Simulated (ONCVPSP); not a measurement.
**Pseudopotential generation for titanium: ONCV, PBE**

Task: generate the file, and judge it by its errors in other configurations, its logarithmic derivatives, its ghosts and its cutoff.

Program: ONCVPSP 4.0.1.1 (patched build). Reference atom: PBE, scalar-relativistic, spherical and spin-unpolarised. All values are calculated.

## (1) The atom and the settings

The settings as typed:

```
element                 : titanium (Ti, Z = 22)
type                    : optimised norm-conserving Vanderbilt (ONCV)
frozen core             : [Ne]
valence charge          : 12
reference configuration : 3s2 3p6 3d2 4s2
partial waves           : 3s+4s: rc 1.28 bohr, ncon 4, nbas 8, qcut 5.6 1/bohr, 2 projectors; 3p: rc 1.50 bohr, ncon 5, nbas 9, qcut 8.7 1/bohr, 1 projector; 3d: rc 1.60 bohr, ncon 4, nbas 7, qcut 10.9 1/bohr, 2 projectors, debl 3.9 Ha
local potential         : polynomial inside 1.10 bohr (lpopt 4, dvloc0 2 Ha)
core correction         : not asked for
```

The outer shells as boxes (Hund's rule for the drawing; the calculation is spin-unpolarised):

```
[Ne] core
3s [↑↓]
3p [↑↓][↑↓][↑↓]
3d [↑ ][↑ ][  ][  ][  ]
4s [↑↓]
```

An earlier all-electron run gives the scale for the radii.

All-electron outer shells of the reference configuration (PBE, scalar-relativistic, ld1.x):

```json
{"shell": "2p", "level (eV)": "-444.26", "outermost node (bohr)": "–", "outermost maximum (bohr)": "0.22"}
{"shell": "3s", "level (eV)": "-62.63", "outermost node (bohr)": "0.40", "outermost maximum (bohr)": "0.87"}
{"shell": "3p", "level (eV)": "-38.86", "outermost node (bohr)": "0.37", "outermost maximum (bohr)": "0.90"}
{"shell": "4s", "level (eV)": "-4.47", "outermost node (bohr)": "1.24", "outermost maximum (bohr)": "2.92"}
{"shell": "3d", "level (eV)": "-4.26", "outermost node (bohr)": "–", "outermost maximum (bohr)": "0.98"}
{"shell": "4p", "level (eV)": "-1.47", "outermost node (bohr)": "1.39", "outermost maximum (bohr)": "3.80"}
```

## (2) Generation

Contents of Ti.dat:

```
# ATOM AND REFERENCE CONFIGURATION
# atsym  z   nc   nv     iexc    psfile
  Ti 22.00    3    4        4      upf
#
#   n    l    f
    1    0    2.00
    2    0    2.00
    2    1    6.00
    3    0    2.00
    3    1    6.00
    3    2    2.00
    4    0    2.00
#
# PSEUDOPOTENTIAL AND OPTIMIZATION
# lmax
    2
#
#   l,   rc,      ep,       ncon, nbas, qcut
    0    1.28    0.00    4    8    5.60
    1    1.50    0.00    5    9    8.70
    2    1.60    0.00    4    7   10.90
#
# LOCAL POTENTIAL
# lloc, lpopt,  rc(5),   dvloc0
    4    4    1.10    2.00
#
# VANDERBILT-KLEINMAN-BYLANDER PROJECTORs
# l, nproj, debl
    0    2    2.30
    1    1    0.90
    2    2    3.90
#
# MODEL CORE CHARGE
# icmod, fcfact, rcfact
    0    0.00    0.00
#
# LOG DERIVATIVE ANALYSIS
# epsh1, epsh2, depsh
   -4.00    5.00    0.02
#
# OUTPUT GRID
# rlmax, drl
    6.00    0.01
#
# TEST CONFIGURATIONS
# ncnf
    4
# nvcnf
#   n    l    f
    4
    3    0    2.00
    3    1    6.00
    3    2    2.00
    4    0    1.00
#
    4
    3    0    2.00
    3    1    6.00
    3    2    2.00
    4    0    0.00
#
    4
    3    0    2.00
    3    1    6.00
    3    2    1.00
    4    0    0.00
#
    5
    3    0    2.00
    3    1    6.00
    3    2    2.00
    4    0    1.00
    4    1    1.00
#
```

Run with:

```sh
$ oncvpsp.x < Ti.dat > Ti.out
```

Output in Ti.out (without the consistency checks and plot data):

```text
ONCVPSP  (Optimized Norm-Conservinng Vanderbilt PSeudopotential)
scalar-relativistic version 4.0.1.1, modified

#   n    l    f        energy (Ha)
    1    0    2.00    -1.7892815E+02
    2    0    2.00    -1.9732061E+01
    2    1    6.00    -1.6326222E+01
    3    0    2.00    -2.3017400E+00
    3    1    6.00    -1.4281096E+00
    3    2    2.00    -1.5651097E-01
    4    0    2.00    -1.6415853E-01

Reference configufation results
  iterations    22
  all-electron total energy (Ha)   -8.53564434D+02

Begin loop to  construct optimized pseudo wave functions
and semi-local pseudopoentials for all angular momenta

Calculating optimized projector #   1

 for l=   0

    Fraction of norm inside rc  0.791363
    Optimizing pswf for qcut=   5.62 a_B^-1,  ecut=  15.77 Ha
    Residual kinetic energy error=  6.81D-03 Ha

    Energy error per electron        Cutoff
         Ha          eV             Ha
         0.01000     0.27211       14.25
         0.00100     0.02721       84.70
         0.00010     0.00272      108.64
         0.00001     0.00027      147.99

Calculating optimized projector #   2

 for l=   0

    Fraction of norm inside rc  0.032569
    Optimizing pswf for qcut=   5.62 a_B^-1,  ecut=  15.77 Ha
    Residual kinetic energy error=  1.14D-03 Ha

    Energy error per electron        Cutoff
         Ha          eV             Ha
         0.01000     0.27211        4.59
         0.00100     0.02721       16.23
         0.00010     0.00272       37.79
         0.00001     0.00027       94.49

Calculating optimized projector #   1

 for l=   1

    Fraction of norm inside rc  0.841852
    Optimizing pswf for qcut=   8.69 a_B^-1,  ecut=  37.80 Ha
    Residual kinetic energy error=  2.28D-06 Ha

    Energy error per electron        Cutoff
         Ha          eV             Ha
         0.01000     0.27211       15.12
         0.00100     0.02721       19.45
         0.00010     0.00272       23.00
         0.00001     0.00027       27.02

   Wellstate for l =  2  n =  6
     eigenvalue =   3.7435
     asymptotic potential =   4.2435
     half-point radius =  3.5925

Calculating optimized projector #   1

 for l=   2

    Fraction of norm inside rc  0.601859
    Optimizing pswf for qcut=  10.91 a_B^-1,  ecut=  59.52 Ha
    Residual kinetic energy error=  7.68D-08 Ha

    Energy error per electron        Cutoff
         Ha          eV             Ha
         0.01000     0.27211       31.14
         0.00100     0.02721       38.96
         0.00010     0.00272       45.36
         0.00001     0.00027       50.40

Calculating optimized projector #   2

 for l=   2

    Fraction of norm inside rc  0.113772
    Optimizing pswf for qcut=  10.91 a_B^-1,  ecut=  59.52 Ha
    Residual kinetic energy error=  1.93D-06 Ha

    Energy error per electron        Cutoff
         Ha          eV             Ha
         0.01000     0.27211       35.88
         0.00100     0.02721       44.44
         0.00010     0.00272       50.89
         0.00001     0.00027       56.11

Construct Vanderbilt / Kleinmman-Bylander projectors

B matrix Hermiticity error, ll=   0
   1   2    1.4417E-04

  Orthonormal projector coefficients  1.2093E+01  3.0640E+00

B matrix Hermiticity error, ll=   2
   1   2    1.4648E-04

  Orthonormal projector coefficients -8.2530E+00 -1.7832E+00

Pseudoatom total energy  -58.099724

Diagnostic tests using Vanderbilt-Kleinman-Bylander pseudopotentials
  1 or more projectors used as specified by nproj input data

   l    rcore       rmatch      e in        delta e   norm test  slope test

   0   1.2830810   1.3220381  -2.3017400  -0.0000095   1.0001101   1.0001247
   0   1.2830810   1.3220381  -0.1641585   0.0000038   1.0000622   1.0000565

   1   1.5079937   1.5537797  -1.4281096  -0.0000057   0.9999948   1.0000065

   2   1.6009558   1.6495643  -0.1565110   0.0000001   1.0000318   1.0000339
   2   1.6009558   1.6495643   3.7434890   0.0000853   1.0001049   1.0001049

 Testing for bound ghosts
   n   l    E NL Schr. Eq   E Basis Diag.   E Cutoff

   1   0       -2.301750       -2.301651    159.55
   2   0       -0.164155        0.117916    159.55

   2   1       -1.428115       -1.428041    133.35

   3   2       -0.156511       -0.148105    100.57

 Testing for highly-localized positive-energy ghosts
       l    <radius>/rc     E Basis Diag.   E Cutoff

Test configuration 0

   n   l     f        eae           eps        diff
   1   0  2.0000 -178.92814636
   2   0  2.0000  -19.73206107
   2   1  6.0000  -16.32622220
   3   0  2.0000   -2.30174004   -2.30174951   -9.47D-06
   3   1  6.0000   -1.42810959   -1.42811526   -5.67D-06
   3   2  2.0000   -0.15651097   -0.15651087    1.08D-07
   4   0  2.0000   -0.16415853   -0.16415472    3.81D-06

    Total energies and differences
      AE_ref= -8.53564434D+02  AE_tst= -8.53564434D+02  dif=  0.00D+00
      PS_ref= -5.80997243D+01  PS_tst= -5.80997243D+01  dif= -1.42D-13
      PSP excitation error=  1.42D-13

Test configuration 1

   n   l     f        eae           eps        diff
   1   0  2.0000 -179.19977875
   2   0  2.0000  -19.99822907
   2   1  6.0000  -16.59286259
   3   0  2.0000   -2.56945398   -2.56961000   -1.56D-04
   3   1  6.0000   -1.69605428   -1.69618296   -1.29D-04
   3   2  2.0000   -0.41776036   -0.41790010   -1.40D-04
   4   0  1.0000   -0.38038938   -0.38036625    2.31D-05

    Total energies and differences
      AE_ref= -8.53564434D+02  AE_tst= -8.53294436D+02  dif=  2.70D-01
      PS_ref= -5.80997243D+01  PS_tst= -5.78297182D+01  dif=  2.70D-01
      PSP excitation error= -7.84D-06

Test configuration 2

   n   l     f        eae           eps        diff
   1   0  2.0000 -179.52514372
   2   0  2.0000  -20.31618171
   2   1  6.0000  -16.91144416
   3   0  2.0000   -2.88664728   -2.88707296   -4.26D-04
   3   1  6.0000   -2.01257144   -2.01293401   -3.63D-04
   3   2  2.0000   -0.72322626   -0.72359278   -3.67D-04

    Total energies and differences
      AE_ref= -8.53564434D+02  AE_tst= -8.52795674D+02  dif=  7.69D-01
      PS_ref= -5.80997243D+01  PS_tst= -5.73309565D+01  dif=  7.69D-01
      PSP excitation error= -8.02D-06

Test configuration 3

   n   l     f        eae           eps        diff
   1   0  2.0000 -180.15988853
   2   0  2.0000  -20.98142276
   2   1  6.0000  -17.57409133
   3   0  2.0000   -3.49278910   -3.49226851    5.21D-04
   3   1  6.0000   -2.60632768   -2.60520787    1.12D-03
   3   2  1.0000   -1.27486526   -1.27215794    2.71D-03

    Total energies and differences
      AE_ref= -8.53564434D+02  AE_tst= -8.51805360D+02  dif=  1.76D+00
      PS_ref= -5.80997243D+01  PS_tst= -5.63414285D+01  dif=  1.76D+00
      PSP excitation error=  7.78D-04

Test configuration 4

   n   l     f        eae           eps        diff
   1   0  2.0000 -178.97807165
   2   0  2.0000  -19.77978906
   2   1  6.0000  -16.37406043
   3   0  2.0000   -2.35091144   -2.35056843    3.43D-04
   3   1  6.0000   -1.47723523   -1.47695615    2.79D-04
   3   2  2.0000   -0.20159744   -0.20132914    2.68D-04
   4   0  1.0000   -0.19197930   -0.19176923    2.10D-04
   4   1  1.0000   -0.07624460   -0.07637694   -1.32D-04

    Total energies and differences
      AE_ref= -8.53564434D+02  AE_tst= -8.53451395D+02  dif=  1.13D-01
      PS_ref= -5.80997243D+01  PS_tst= -5.79869711D+01  dif=  1.13D-01
      PSP excitation error=  2.86D-04
```

Wall time 3.3 s (1 thread of Neoverse-V2, shared host).

All-electron and pseudo partial waves u(r) = r·R(r), from the program's wave files:

```
r (bohr)    3p AE   3p PS
   0.080  -0.3168  0.0226
   0.160  -0.5240  0.0881
   0.240  -0.4395  0.1896
   0.320  -0.1857  0.3173
   0.400   0.1194  0.4592
   0.480   0.4064  0.6025
   0.560   0.6432  0.7356
   0.640   0.8202  0.8484
   0.720   0.9391  0.9345
   0.800   1.0068  0.9907
   0.880   1.0327  1.0168
   0.960   1.0266  1.0157
   1.040   0.9972  0.9914
   1.120   0.9516  0.9494
   1.200   0.8958  0.8953
   1.280   0.8341  0.8341
   1.360   0.7699  0.7699
   1.440   0.7056  0.7056
   1.520   0.6429  0.6429
   1.600   0.5829  0.5829
   1.680   0.5264  0.5264
   1.760   0.4737  0.4737
   1.840   0.4251  0.4251
   1.920   0.3805  0.3805
   2.000   0.3399  0.3399
   2.080   0.3030  0.3030
```

## (3) Transferability, from the output's test configurations

Excitation and ionisation energies from 3s2 3p6 3d2 4s2, with the error of the potential.

```tsv
valence configuration	charge	ΔE all-electron (eV)	error AE − PS (meV)
3s2 3p6 3d2 4s1	+1	7.347	-0.2
3s2 3p6 3d2 4s0	+2	20.919	-0.2
3s2 3p6 3d1 4s0	+3	47.867	+21
3s2 3p6 3d2 4s1 4p1	0	3.076	+7.8
```

## (4) Scattering by logarithmic derivatives

Taken from the files of the generation run. The phase is arctan(r·R′/R) of the radial function R, unwrapped, with energies in Ha. A pole is an energy at which the radial function vanishes at the test radius. The pseudo phase is shifted by a multiple of π to meet the all-electron one at the reference energy. Levels narrower than the energy grid can be missing from the poles. The last column is the largest difference on the grid between −0.5 and +0.5 Ha.

| channel | radius (bohr) | reference (Ha) | poles AE | poles PS | window around the reference with phases within 0.05 rad (Ha) | largest difference near zero (rad) |
| --- | --- | --- | --- | --- | --- | --- |
| s | 1.30 | -0.16 | -0.58 | -0.58 | the whole range | 0.000 |
| p | 1.53 | -1.43 | -0.56 | -0.57 | below 2.0 | 0.004 |
| d | 1.62 | -0.16 | 0.69 | 0.69 | the whole range | 0.000 |

Phases (rad) along the scan:

```
E (Ha)    p AE    p PS    d AE    d PS
 -3.98   1.147   1.147   1.283   1.283
 -3.50   1.061   1.059   1.256   1.256
 -3.02   0.902   0.900   1.219   1.220
 -2.54   0.536   0.532   1.169   1.169
 -2.06  -0.349  -0.351   1.091   1.091
 -1.58  -1.107  -1.107   0.953   0.954
 -1.10  -1.408  -1.408   0.648   0.648
 -0.62  -1.557  -1.558  -0.170  -0.169
 -0.14  -1.656  -1.658  -1.071  -1.071
  0.34  -1.740  -1.744  -1.432  -1.431
  0.82  -1.826  -1.833  -1.613  -1.612
  1.30  -1.932  -1.947  -1.751  -1.750
  1.78  -2.089  -2.121  -1.906  -1.905
  2.26  -2.363  -2.441  -2.156  -2.154
  2.74  -2.886  -3.050  -2.702  -2.700
  3.22  -3.578  -3.735  -3.602  -3.601
  3.70  -4.030  -4.123  -4.125  -4.125
  4.18  -4.262  -4.320  -4.351  -4.351
  4.66  -4.392  -4.433  -4.470  -4.469
```

## (5) Plane-wave cutoff and ghosts

Read off the output, the cutoffs (Ha) at which the residual kinetic energy of the hardest occupied pseudo-wave falls to 1 and 0.1 mHa per electron: 85 Ha and 109 Ha.

The program's own ghost test: no bound ghost flagged; no localised positive-energy state flagged.

Cutoff (Ha) at which the first wave of each channel reaches a given error (Ha per electron):

```
  error      s     p     d
1.0e-02   14.3  15.1  31.1
3.2e-03   29.5  17.4  35.3
1.0e-03   84.7  19.4  39.0
3.2e-04   99.7  21.4  42.3
1.0e-04  108.6  23.0  45.4
3.2e-05  118.0  24.7  47.9
1.0e-05  148.0  27.0  50.4
```

## (6) Results

| quantity | value |
| --- | --- |
| cutoffs for 1 and 0.1 mHa per electron, occupied waves | 85 Ha and 109 Ha |
| bound ghosts | none found |
| GHOST(+) flags | none at low energy |
| largest test error (AE − PS) | +21 meV, for 3s2 3p6 3d1 4s0 |
| largest phase difference near zero energy, channels read | 0.004 rad |

What this shows: The worst unpolarised test, 3s2 3p6 3d1 4s0, is off by 21 meV on 47.9 eV; by total energies transferability rates as good. It counts as very hard, with 85 Ha needed at the looser tolerance. At the looser tolerance the 3s wave is the slowest; 3d needs 39 Ha. It is free of bound ghosts as far as tested. Near zero energy the phases of the channels with partial waves agree within 0.004 rad. All of this concerns the isolated atom, not yet a solid.
